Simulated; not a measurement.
# FePt: a trial structure relaxed, part 3 of 3

Aim: relax FePt from this start, CuPt (L1_1) type (R-3m, No. 166), and see where it ends.

DFT PBE, scalar-relativistic, plane waves, PAW. The steps go on from the part before.

## Step 4: The relaxation

Input file input.yaml:

```yaml
crystal:
  lattice:
    - [1.3579981554, 0.7840406006, 4.4056324368]
    - [-1.3579981554, 0.7840406006, 4.4056324368]
    - [0.0, -1.5680812011, 4.4056324368]
  atoms:
    - { symbol: Fe, position: [0.0, 0.0, 0.0], spin: 3.22 }
    - { symbol: Pt, position: [0.5, 0.5, 0.5], spin: 0.29 }
basis:
  ecutwfc: 420
kpoints:
  mp_grid: { grid: [24, 24, 24] }
hamiltonian:
  xc: pbe
scf:
  occupations: { method: gaussian, width: 0.1 }
output:
  forces: true
  stress: true
  eigenvalues: true
  populations: true
  write_density: true
  write_potential: true
  elf: true
  volumetric_format: npy
magnetization:
  spin_polarized: true
relax:
  adjacent_minimum: "off"
  f_tol: 0.01
  max_steps: 80
  cell: { stress_tol: 0.05 }
```

Run with:

```console
dft run input.yaml --threads 1 --pin off --max-ram 2560MiB --backend cpu --events-out ev --progress --plain --runs-dir out
```

Standard output:

```text
Warning: RAYON_NUM_THREADS=1 ignored (pool sized by the plan → 1); use --threads N
basis.fft_grid_basis auto: the FFT boxes are laid along the combinations [[1, -1, 0], [0, 1, 0], [0, -1, 1]] of the cell's own vectors, 2.716, 4.676 and 2.716 Å long. The dense box has 20×32×20 points. Along the cell's own vectors, as sized, it would have 32×32×32, 2.56 times as many. Of the 12 symmetry operations that the crystal satisfies within crystal.symmetry.tolerance (time reversal apart; of a slab, those that keep its plane) the dense box along the cell's own vectors carries 12, and the one as laid loses 8 of those. basis.fft_grid_basis: typed keeps the cell's own vectors: state it where this run's energies or levels are differenced outside the engine with another run's, or held beside a run that keeps those vectors. Those combinations have planes normal to reciprocal vector 3, as the cell's own vectors have. Each planar average written beside output.write_density, output.write_potential has a row for each plane of the box: 20. The volumetric files lie along those combinations, not along the cell's own vectors: a cube or XSF file states them, and fields.json those of NumPy files.
Engine: dft, aarch64-unknown-linux-gnu
Pseudopotentials: kind: paw
Pseudopotential: Fe, paw, valence charge 16, recommended cutoff 420 eV (normal), Fe.paw
Pseudopotential: Pt, paw, valence charge 18, recommended cutoff 420 eV (normal), Pt.paw
Functional definition: PBE
  parameter kappa = 0.804
  parameter beta = 0.06672455060314922
  exchange = pbe_x(kappa = kappa, mu = beta*pi^2/3)
  correlation = pbe_c(beta = beta)
Crystal: 2 atoms, lattice volume = 28.145 Å³
Basis set: ecut = 420 eV, 555 PW (Γ), FFT grids on a1−a2, a2, −a2+a3, exchange–correlation on 40×64×40 points (8 copies of the dense FFT grid, shifted against one another)
Bands: 23, of which v1, the nominal top of the filled ones, is band 17 counted from 1 (16 counted from 0)
Symmetry: 12 space group operations
Space group: R-3m (ITA 166), of the structure as read, at distance tolerance 3.0e-5 Å
Magnetic group: BNS 166.97 (UNI 1327), of the structure as read, at distance tolerance 3.0e-5 Å
k-points: 1313 of 13824
Non-local potential: Fe, projectors of the file, l = 0: 3, l = 1: 2, l = 2: 3, l = 3: 1
Non-local potential: Pt, projectors of the file, l = 0: 3, l = 1: 2, l = 2: 2, l = 3: 1
PAW form: soft (Blöchl's): semilocal exchange-correlation on the pseudo side does not see the compensation charge
PAW one-centre angular grid: Fe, 590 points (default); XC on 64 Gauss nodes
PAW one-centre angular grid: Pt, 590 points (default); XC on 64 Gauss nodes
Initial density: superposition of atomic densities (chi_scale 0.1, normalization cell)
Starting moments: Σ|m| = 3.51 μB on 2 of 2 sites
Initial wavefunctions: pseudopotential atomic-orbital guess
Functional: x = pbe(κ = 0.804, μ = 0.2195149727645171), c = pbe(β = 0.06672455060314922)
SCF iter   1: F=—  HF=-17003.536919 eV  |F-HF|=—  |Δ(HF+E_count)|=         —  Δρ=4.99e-2 (↑3.91e-2 ↓4.99e-2)  dr2=2.92e0  dr2_m=5.11e-2  M=3.153 μB ∫|m|=3.234 μB  β_m=0.30  ethr=3.10e-3  ⟨swp⟩=4.6  Hψ=222762  notcnv=0
Mixer restart at iter 1: flushing history
preconditioner: auto → none  [metal: Δε(μ)=0.002 eV  Ē_g=9.465 eV  σ=0.100 eV  W_gap=0.01  n_scr=8 (ndim 8)  ℏωp=29.7 eV  f_vac=0.000  D(μ)=1.22/eV (n_scr^D=8)  sad-step TF]
SCF iter   2: F=—  HF=-17003.577764 eV  |F-HF|=—  |Δ(HF+E_count)|=   4.08e-2  Δρ=3.56e-2 (↑2.84e-2 ↓3.56e-2)  dr2=1.80e0  dr2_m=2.79e-2  M=3.130 μB ∫|m|=3.233 μB  β_m=0.62  ethr=3.10e-3  ⟨swp⟩=2.0  Hψ=92829  notcnv=0  defer=3407
SCF iter   3: F=—  HF=-17004.035741 eV  |F-HF|=—  |Δ(HF+E_count)|=   4.58e-1  Δρ=5.15e-2 (↑5.15e-2 ↓5.14e-2)  dr2=3.86e0  dr2_m=6.61e-3  M=3.243 μB ∫|m|=3.351 μB  β_m=0.43  ethr=3.10e-3  ⟨swp⟩=3.5  Hψ=131813  notcnv=0  defer=3437  recentre
SCF iter   4: F=—  HF=-17003.705780 eV  |F-HF|=—  |Δ(HF+E_count)|=   3.30e-1  Δρ=6.37e-3 (↑6.37e-3 ↓5.48e-3)  dr2=2.09e-2  dr2_m=3.17e-3  M=3.138 μB ∫|m|=3.281 μB  β_m=0.53  ethr=3.10e-3  ⟨swp⟩=2.8  Hψ=115034  notcnv=0  defer=3510
SCF iter   5: F=—  HF=-17003.727944 eV  |F-HF|=—  |Δ(HF+E_count)|=         —  Δρ=2.65e-3 (↑2.06e-3 ↓2.65e-3)  dr2=9.12e-4  dr2_m=1.05e-3  M=3.155 μB ∫|m|=3.309 μB  β_m=0.53  ethr=6.15e-5  ⟨swp⟩=2.5  Hψ=115332  notcnv=0  defer=3325
Mixer restart at iter 5: flushing history
SCF iter   6: F=—  HF=-17003.732289 eV  |F-HF|=—  |Δ(HF+E_count)|=   4.35e-3  Δρ=1.70e-3 (↑1.70e-3 ↓1.57e-3)  dr2=1.19e-3  dr2_m=4.51e-4  M=3.159 μB ∫|m|=3.318 μB  β_m=0.65  ethr=2.68e-6  ⟨swp⟩=2.2  Hψ=88842  notcnv=0  defer=3337
SCF iter   7: F=—  HF=-17003.733784 eV  |F-HF|=—  |Δ(HF+E_count)|=   1.50e-3  Δρ=2.10e-3 (↑1.34e-3 ↓2.10e-3)  dr2=4.42e-3  dr2_m=1.13e-4  M=3.149 μB ∫|m|=3.313 μB  β_m=0.36  ethr=2.68e-6  ⟨swp⟩=2.0  Hψ=95548  notcnv=0  defer=3325  recentre
SCF iter   8: F=—  HF=-17003.733913 eV  |F-HF|=—  |Δ(HF+E_count)|=   1.29e-4  Δρ=6.57e-4 (↑4.57e-4 ↓6.57e-4)  dr2=6.93e-5  dr2_m=4.81e-5  M=3.155 μB ∫|m|=3.319 μB  β_m=0.40  ethr=2.68e-6  ⟨swp⟩=2.0  Hψ=96550  notcnv=0  defer=3338
SCF iter   9: F=—  HF=-17003.734128 eV  |F-HF|=—  |Δ(HF+E_count)|=   2.15e-4  Δρ=3.35e-4 (↑1.65e-4 ↓3.35e-4)  dr2=3.97e-5  dr2_m=9.54e-6  M=3.153 μB ∫|m|=3.320 μB  β_m=0.64  ethr=2.04e-7  ⟨swp⟩=2.3  Hψ=97638  notcnv=0  defer=3337
SCF iter  10: F=—  HF=-17003.734148 eV  |F-HF|=—  |Δ(HF+E_count)|=   1.97e-5  Δρ=6.48e-5 (↑6.48e-5 ↓6.08e-5)  dr2=1.62e-6  dr2_m=5.16e-7  M=3.154 μB ∫|m|=3.321 μB  β_m=0.63  ethr=1.17e-7  ⟨swp⟩=2.0  Hψ=73720  notcnv=0  defer=3339
SCF iter  11: F=—  HF=-17003.734148 eV  |F-HF|=—  |Δ(HF+E_count)|=   7.32e-7  Δρ=3.30e-5 (↑2.91e-5 ↓3.30e-5)  dr2=8.66e-7  dr2_m=5.72e-8  M=3.154 μB ∫|m|=3.321 μB  β_m=0.77  ethr=4.76e-9  ⟨swp⟩=1.8  Hψ=72972  notcnv=0  defer=3339
SCF iter  12: F=—  HF=-17003.734148 eV  |F-HF|=—  |Δ(HF+E_count)|=   2.38e-8  Δρ=1.83e-5 (↑7.37e-6 ↓1.83e-5)  dr2=2.14e-7  dr2_m=1.28e-8  M=3.154 μB ∫|m|=3.321 μB  β_m=0.76  ethr=2.55e-9  ⟨swp⟩=1.0  Hψ=60399  notcnv=0  defer=3339
SCF iter  13: F=—  HF=-17003.734149 eV  |F-HF|=—  |Δ(HF+E_count)|=   1.21e-8  Δρ=7.19e-6 (↑2.15e-6 ↓7.19e-6)  dr2=3.08e-8  dr2_m=2.32e-9  M=3.154 μB ∫|m|=3.321 μB  β_m=0.88  ethr=6.31e-10  ⟨swp⟩=1.3  Hψ=61717  notcnv=0  defer=3339
SCF iter  14: F=-17003.734148 eV  HF=-17003.734149 eV  |F-HF|=4.38e-8  |Δ(HF+E_count)|=   6.55e-9  Δρ=7.52e-6 (↑3.10e-6 ↓7.52e-6)  dr2=4.60e-8  dr2_m=1.72e-9  M=3.154 μB ∫|m|=3.321 μB  ethr=9.07e-11  ⟨swp⟩=8.5  Hψ=353947  notcnv=0
the search or the solves at the SCF's close seem to have found levels that the self-consistency loop had missed (the run counts 2). By its estimate they hold under 1e-12 electrons; where the run keeps them, the occupations were computed again with them
SCF 1 converged in 14 iterations: F = -17003.734148 eV  dr2 = 4.60e-8
relax step   1: F+E_penalty+E_count = -17003.73414847 eV  Δ(F+E_penalty+E_count) = +0.000e0 eV  max|allowed force component| = 3.366e-29 eV/Å  Δτ_max = 0.0000 Å  P = +0.741 GPa  Ω = 28.145 Å³  (14 SCF iters, dr2 threshold 1.00e-7 eV, accepted)
[... 16 lines left out ...]
relax step   2: F+E_penalty+E_count = -17003.73570401 eV  Δ(F+E_penalty+E_count) = -1.556e-3 eV  max|allowed force component| = 2.314e-29 eV/Å  Δτ_max = 0.0000 Å  P = -0.456 GPa  Ω = 28.306 Å³  energy of the carried Pulay correction = -8.473e-5 eV  (8 SCF iters, dr2 threshold 2.00e-7 eV, accepted)
[... 12 lines left out ...]
relax step   3: F+E_penalty+E_count = -17003.73578930 eV  Δ(F+E_penalty+E_count) = -8.529e-5 eV  max|allowed force component| = 1.430e-28 eV/Å  Δτ_max = 0.0000 Å  P = +0.304 GPa  Ω = 28.201 Å³  energy of the carried Pulay correction = -3.129e-5 eV  (8 SCF iters, dr2 threshold 2.00e-7 eV, accepted)
[... 11 lines left out ...]
relax step   4: F+E_penalty+E_count = -17003.73582661 eV  Δ(F+E_penalty+E_count) = -3.731e-5 eV  max|allowed force component| = 1.346e-28 eV/Å  Δτ_max = 0.0000 Å  P = -0.001 GPa  Ω = 28.243 Å³  energy of the carried Pulay correction = -5.251e-5 eV  (7 SCF iters, dr2 threshold 2.00e-7 eV, accepted)
[... 13 lines left out ...]
relax step   5: F+E_penalty+E_count = -17003.73587799 eV  Δ(F+E_penalty+E_count) = -5.138e-5 eV  max|allowed force component| = 8.415e-30 eV/Å  Δτ_max = 0.0000 Å  P = -0.003 GPa  Ω = 28.243 Å³  stress off target by 4.94e-3 GPa  SCF on the basis re-selected at this cell (its energy is not comparable with the rows above)  (9 SCF iters)
basis re-selected at this cell: Δ(F+E_penalty+E_count) = -5.138e-5 eV, ΔP = -0.002 GPa vs the last step (what re-selecting the basis moved, of the pressure what is left beyond the Pulay correction that the steps carried, after the strain that the cell walked since its last selection, with what the two solves' SCF thresholds leave and, on support functions, any second-order correction that the steps lacked; it is no measure of the basis error at this ecutwfc). This SCF's stress stands 4.94e-3 GPa from its target on what of the cell is left free (relax.cell.stress_tol is 5.00e-2 GPa) and its largest allowed force component is 8.41e-30 eV/Å (relax.f_tol is 1.00e-2 eV/Å): within both
SCF converged after 9 iterations
Magnetization: 3.1696 μB (18.5848 up, 15.4152 down)
Absolute magnetization: 3.3372 μB (∫|ρ↑−ρ↓|, with the PAW one-centre terms)
Spin contamination: 0.0942 ħ² per cell (⟨S²⟩ above its minimum at these occupations)
Per-site moments (μB) at R_I (Å): [(2.9376468070508848, 1.1128559764130723), (0.29547947036389366, 1.1128559764130723)]
Free energy (F): -17003.735878 eV
Harris-Foulkes:  -17003.735878 eV  (|F-HF|=7.28e-12)
Internal energy: -17003.728647 eV  (E = F + TS)
E sigma→0 (E₀):  -17003.732262 eV
Entropy (-TS):   -0.007231 eV (-3.616 meV/atom)
Fermi energy:    20.048280 eV
--- Per-component energies (eV) ---
  E_band       = -384.402264
  E_kinetic    = 983.719537
  E_local      = -3712.372471  (includes V_loc(G=0)·N_el)
  E_nonlocal   = 422.345089
  E_hartree    = 1482.886365
  E_xc         = -378.567630
  E_vxc        = -453.143918  (∫ρ·V_xc dr)
  E_paw        = -10822.435396  (= ΣΔE_a)
  E_vpaw       = -590.724348  (= ΣTr[D̂ρ^β])
  E_aug_tail   = 0.001091  (compensation charges beyond the density's cutoff)
  E_ewald      = -4979.305232
  E_smearing   = -0.007231  (= −TS)
  E_closure    = 0.000000  (closes the sum)
  Σ components = -17003.735878   (vs F -17003.735878, Δ=0.00e0)
--- Forces (eV/Å), atoms counted from 1 ---
  atom   1  Fe     0.00000000     0.00000000    -0.00000000
  atom   2  Pt     0.00000000     0.00000000     0.00000000
  max |Σ_I F_I| component: 1.68e-29 eV/Å
--- Stress (GPa, compression-positive) ---
       -0.004938       0.000000      -0.000000
        0.000000      -0.004938       0.000000
       -0.000000       0.000000       0.001407
  P = ⅓ Tr σ = -0.0028 GPa (-0.028 kbar)
--- Band table (eV; the first three rows and the last of 2626) ---
  k-point 0 ↑: bands = ["-78.7286", "-68.6469", "-34.8304", "-34.5527", "-34.5527", "-32.9068", "-32.7797", "-32.7797", "10.4024", "13.5985", "16.0592", "16.0592", "16.9959", "17.0609", "17.0609", "18.1048", "18.1048", "19.4196", "19.4196", "19.5818", "25.6541", "35.1071", "37.4825"]
  k-point 1 ↑: bands = ["-78.7281", "-68.6467", "-34.8298", "-34.5549", "-34.5532", "-32.9061", "-32.7871", "-32.7815", "10.4674", "13.6423", "16.0238", "16.1037", "17.0095", "17.0252", "17.0753", "18.0818", "18.1113", "18.8462", "19.4030", "20.2139", "25.6655", "35.1986", "37.4662"]
  k-point 2 ↑: bands = ["-78.7267", "-68.6458", "-34.8282", "-34.5616", "-34.5549", "-32.9042", "-32.8090", "-32.7869", "10.6596", "13.7709", "15.9237", "16.2342", "16.9049", "17.0566", "17.1176", "18.0093", "18.1324", "18.2923", "19.3546", "20.9538", "25.7068", "35.4145", "37.2710"]
  k-point 1312 ↓: bands = ["-78.5433", "-65.2707", "-32.6760", "-32.5649", "-32.5649", "-31.4486", "-31.2765", "-31.2765", "11.5529", "14.1265", "15.9709", "16.4882", "16.4882", "18.7541", "18.7541", "19.2607", "20.1731", "20.1731", "21.2066", "21.2066", "32.6470", "35.0251", "35.7472"]
--- Relaxed structure (4 steps of the walk, 4 accepted, 1 SCFs on fresh bases) ---
  F+E_penalty+E_count = -17003.73587799 eV   max|allowed force component| = 8.415e-30 eV/Å   (the final SCF, on the basis selected at the relaxed cell)
  cell:  # Å, volume = 28.2432 Å³
    - [1.3643208713408408, 0.7876910223462296, 4.380170101343479]
    - [-1.3643208713408408, 0.7876910223462296, 4.380170101343479]
    - [-1.725725332410818e-33, -1.5753820446427478, 4.380170101352419]
  atoms:
    - { symbol: Fe, position: [1.9901708713767275e-35, 4.1045631893734895e-35, -1.8142898091371756e-35] }
    - { symbol: Pt, position: [0.4999999999999999, 0.4999999999999999, 0.49999999999999983] }
--- Löwdin populations: 2 sites ---
  site symbol       q [e]    m [muB]
     0     Fe     15.6187     2.9382
     1     Pt     17.9900     0.3232
  spilling = 0.011510 (of n_electrons = 34.000000)
```

Wall time 8.9 min (1 thread of Arm Neoverse V2, shared host); peak memory 1.4 GiB.

The steps of the relaxation:

```csv
step,energy from step 1 (eV/cell),largest force component (eV/Å),pressure (GPa),volume (Å³)
1,0.0000,0.0000,0.74,28.14
2,-0.0016,0.0000,-0.46,28.31
3,-0.0016,0.0000,0.30,28.20
4,-0.0017,0.0000,0.00,28.24
5,-0.0017,0.0000,0.00,28.24
```

Step 1 is the start. Step 5 repeats the geometry before it on a plane-wave basis chosen anew for that cell, so its energy need not be comparable with the rows above.

Lengths and angles in the start's conventional setting:

|  | before | after | change |
| --- | --- | --- | --- |
| a (Å) | 2.716 | 2.729 | +0.5 % |
| b (Å) | 2.716 | 2.729 | +0.5 % |
| c (Å) | 13.217 | 13.141 | -0.6 % |
| volume (Å³/atom) | 14.07 | 14.12 | +0.4 % |
| shortest distance (Å) | 2.704 | 2.698 | -0.2 % |
| space group (0.01 Å) | R-3m | R-3m | same |

The run keeps the 12 symmetry operations of the start, so it could not have lowered the symmetry.

By site:

| atom | moment in the atom's sphere (μB) | Löwdin electrons |
| --- | --- | --- |
| Fe1 | 2.94 | 15.62 |
| Pt2 | 0.30 | 17.99 |

The Löwdin counts miss 0.39 of the 34 electrons, which the atomic orbitals do not span, so they are no charges.

Axes a, b and c in the maps are those of this run's conventional cell (a, b, c = 2.729, 2.729, 13.141 Å).

Density in a lattice plane of the grid's cell (edges 2.73 and 13.14 Å, at 0.000 of the third edge), which holds Fe and Pt.

Ten even steps from ' ' (0.15 e/Å³) to '@' (35.72 e/Å³):
```
            
            
            
            
            
            
            
            
..          
--::      ::
..          
            
            
            
            
            
            
            
            
@@::      ::
```
Columns run along the first of these edges and rows up along the second, over one cell in 6 and 20 even steps from the bottom left corner. Atoms in the plane (fractional): Fe at (0.00, 0.00), Pt at (0.00, 0.50).

ELF in the same plane.

Ten even steps from '0' (0.15) to '9' (0.89):
```
310101
111111
112421
112321
011211
100000
210101
221012
542124
662226
542124
221012
210101
100000
011211
112321
112421
111111
310101
960106
```
Columns run along the first of these edges and rows up along the second, over one cell in 6 and 20 even steps from the bottom left corner. Atoms in the plane (fractional): Fe at (0.00, 0.00), Pt at (0.00, 0.50).

Both are smooth fields of the valence electrons: close to the nuclei they are not physical.

Spin density (up less down) in a lattice plane of the grid's cell (edges 2.73 and 13.14 Å, at 0.000 of the third edge), which holds Fe and Pt.

Ten even steps from '0' (-0.03 e/Å³) to '9' (7.65 e/Å³):
```
000000
000000
000000
000000
000000
000000
000000
000000
000000
000000
000000
000000
000000
000000
000000
000000
000000
000000
000000
920002
```
Columns run along the first of these edges and rows up along the second, over one cell in 6 and 20 even steps from the bottom left corner. Atoms in the plane (fractional): Fe at (0.00, 0.00), Pt at (0.00, 0.50).

## Step 5: Results

What follows sums up all 3 parts. Changes of volume or cell count from the first structure of part 1.

Formation energies count from the elements, computed with the same settings in runs not shown here.

| quantity | value |
| --- | --- |
| cell (conventional) | a = 2.729 Å, b = 2.729 Å, c = 13.141 Å, α = 90.00°, β = 90.00°, γ = 120.00° |
| space group | R-3m (No. 166) |
| volume | 14.12 Å³/atom |
| gap on the mesh | none (metal) |
| formation energy from the elements | -0.115 eV/atom |
| largest moment | 2.94 μB |

The space group stayed R-3m, and from the first guess the volume went from 13.71 to 14.12 Å³/atom. With -0.11 eV/atom it lies under the elements, which doesn't yet make it stable against other compounds of them. The runs treat Pt without spin-orbit coupling.
